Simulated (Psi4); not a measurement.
# CF2I (SMILES F[C](F)I): UM06-L/def2-SVP (core potential)

What is the vertical doublet–quartet gap of CF2I at UM06-L/def2-SVP (core potential)? 

Program for the calculation: Psi4 1.11.

**1. The structure to begin with**

CF2I has 4 atoms, charge 0, and is taken as a doublet. As SMILES, `F[C](F)I`. The shape is that of a PBE0-D4/def2-TZVP optimisation.

Bond lengths: F1–C2 1.314 Å, C2–F3 1.314 Å, C2–I4 2.114 Å. Angles: F1–C2–F3 109.8°, F1–C2–I4 114.8°, F3–C2–I4 114.8°.

**2. Energy and gradient at UM06-L/def2-SVP (core potential)**

cf2i.xyz reads:

```xyz
4
CF2I
F      1.211500     0.084400     0.645900
C     -0.052600    -0.099200     0.339800
F     -0.252800    -1.355400     0.012400
I     -0.850600     1.309900    -1.018500
```

run_ase.py reads:

```python
import numpy as np
from ase.calculators.psi4 import Psi4
from ase.io import read

atoms = read('cf2i.xyz')
calc = Psi4(atoms=atoms, method='m06-l', basis='def2-SVP', memory='1600MB', num_threads=1, charge=0, multiplicity=2, label='calc', reference='uks')
calc.psi4.set_options({'puream': True, 'e_convergence': 1e-09, 'd_convergence': 1e-08, 'scf_type': 'pk', 'dft_radial_points': 99, 'dft_spherical_points': 590, 'maxiter': 200})
atoms.calc = calc

forces = atoms.get_forces()
print(f'energy: {atoms.get_potential_energy():.6f} eV')
print('forces / eV A^-1')
print(np.round(forces, 5))
```

Launch:

```
$ python run_ase.py
```

calc.dat (excerpt; [...] marks lines left out):

```text
[...]
    !!!  WARNING: ECP capability is in beta. Please check occupations closely.  !!!
[...]
  Running in c1 symmetry.
[...]
  Nuclear repulsion =  182.572059995854886
[...]
  Multiplicity = 2
[...]
  Nalpha       = 25
  Nbeta        = 24
[...]
   @UKS iter   3:  -535.29986340385562   -3.78963e-01   4.68111e-03 ADIIS/DIIS
[...]
   @UKS iter  15:  -535.36618790309956   -6.82121e-13   3.90977e-09 DIIS
[...]
   @S^2 Expected:                7.500000000E-01
[...]
    Number of basis functions: 68
[...]
  -Total Gradient:
     Atom            X                  Y                   Z
    ------   -----------------  -----------------  -----------------
       1       -0.003808379160     0.000332731984    -0.000645039541
       2        0.000032140345     0.002979659899    -0.006873653824
       3       -0.000317093178     0.003781178597     0.000865226806
       4        0.004073600617    -0.007167256587     0.006866089257
[...]
```

The script printed:

```text
energy: -14568.056003 eV
forces / eV A^-1
[[ 0.19583 -0.01711  0.03317]
 [-0.00165 -0.15322  0.35346]
 [ 0.01631 -0.19444 -0.04449]
 [-0.20947  0.36856 -0.35307]]
```

Wall time 17 s (1 thread of Intel Xeon 6975P-C (Granite Rapids), shared host); peak memory 1.2 GiB.

**3. The quartet: the energy at UM06-L/def2-SVP (core potential)**

job.json reads:

```json
{
  "schema_name": "qcschema_input",
  "schema_version": 1,
  "molecule": {
    "schema_name": "qcschema_molecule",
    "schema_version": 2,
    "symbols": ["F", "C", "F", "I"],
    "geometry": [2.2894032, 0.15949288, 1.2205741, -0.09939959, -0.18746083, 0.64212894, -0.47772276, -2.56133479, 0.0234326, -1.60740104, 2.47535225, -1.92468606],
    "molecular_charge": 0,
    "molecular_multiplicity": 4,
    "fix_symmetry": "c1"
  },
  "driver": "energy",
  "model": {
    "method": "m06-l",
    "basis": "def2-SVP"
  },
  "keywords": {
    "reference": "uks",
    "puream": true,
    "e_convergence": 1e-09,
    "d_convergence": 1e-08,
    "scf_type": "pk",
    "dft_radial_points": 99,
    "dft_spherical_points": 590,
    "maxiter": 200,
    "scf_properties": ["WIBERG_LOWDIN_INDICES", "QUADRUPOLE", "MULLIKEN_CHARGES"]
  }
}
```

Launch:

```
$ psi4 --qcschema job.json -n 1 --memory 1600MB
```

stdout (excerpt; [...] marks lines left out):

```text
[...]
    !!!  WARNING: ECP capability is in beta. Please check occupations closely.  !!!
[...]
  Running in c1 symmetry.
[...]
  Nuclear repulsion =  182.572060106034030
[...]
  Multiplicity = 4
[...]
  Nalpha       = 26
  Nbeta        = 23
[...]
    Number of basis functions: 68
[...]
   @UKS iter   2:  -535.10448993073362   -5.02677e-02   6.02437e-03 DIIS/ADIIS
[...]
   @UKS iter  17:  -535.18332313473684   -5.68434e-13   2.09511e-09 DIIS
[...]
   @S^2 Expected:                3.750000000E+00
[...]
  Mulliken Charges: (a.u.)
   Center  Symbol    Alpha    Beta     Spin     Total
       1     F     4.64719  4.55578  0.09141 -0.20298
       2     C     3.53685  2.28989  1.24696  0.17326
       3     F     4.64719  4.55577  0.09141 -0.20296
       4     I    13.16876 11.59855  1.57021  0.23268
   Total alpha = 26.00000, Total beta = 23.00000, Total charge =  0.00000
  Wiberg Bond Indices using Orthogonal Lowdin Orbitals:
  Total Bond Index:
  Irrep: 1 Size: 4 x 4
[...]
```

The result, in JSON:

```text
{
 "driver": "energy",
 "model": {
  "method": "m06-l",
  "basis": "def2-SVP"
 },
 "success": true,
 "return_result": -535.1833231347368,
 "properties": {
  "calcinfo_nbasis": 68,
  "calcinfo_nmo": 68,
  "calcinfo_nalpha": 26,
  "calcinfo_nbeta": 23,
  "calcinfo_natom": 4,
  "nuclear_repulsion_energy": 182.57206010603403,
  "return_energy": -535.1833231347368,
  "scf_one_electron_energy": -1209.9394111902611,
  "scf_two_electron_energy": 540.9347761116637,
  "scf_xc_energy": -48.75074816217352,
  "scf_dipole_moment": [-0.3110511456678786, 0.46665865998366485, -0.3417681127787233],
  "scf_total_energy": -535.1833231347368,
  "scf_iterations": 17
 }
}
```

Wall time 16 s (1 thread of Intel Xeon 6975P-C (Granite Rapids), shared host); peak memory 1.2 GiB.

**4. Summary of results**

At UM06-L/def2-SVP (core potential):

| quantity | value |
| --- | --- |
| doublet: total energy | -535.36619 Eh |
| doublet: dipole moment | 0.57 D |
| doublet: HOMO energy (highest over α and β) | -5.50 eV |
| doublet: LUMO energy (lowest over α and β) | -3.30 eV |
| doublet: ⟨S²⟩ | 0.754 |
| doublet: largest force on an atom | 0.552 eV/Å |
| quartet: total energy | -535.18332 Eh |
| quartet: dipole moment | 1.67 D |
| quartet: HOMO energy (highest over α and β) | -2.15 eV |
| quartet: ⟨S²⟩ | 3.757 |
| vertical energy of the quartet above the doublet | 4.976 eV |

At this shape the quartet lies 4.98 eV (115 kcal/mol) above the doublet. The largest force (doublet) is 0.55 eV/Å: the shape isn't a stationary point for this species at this level.
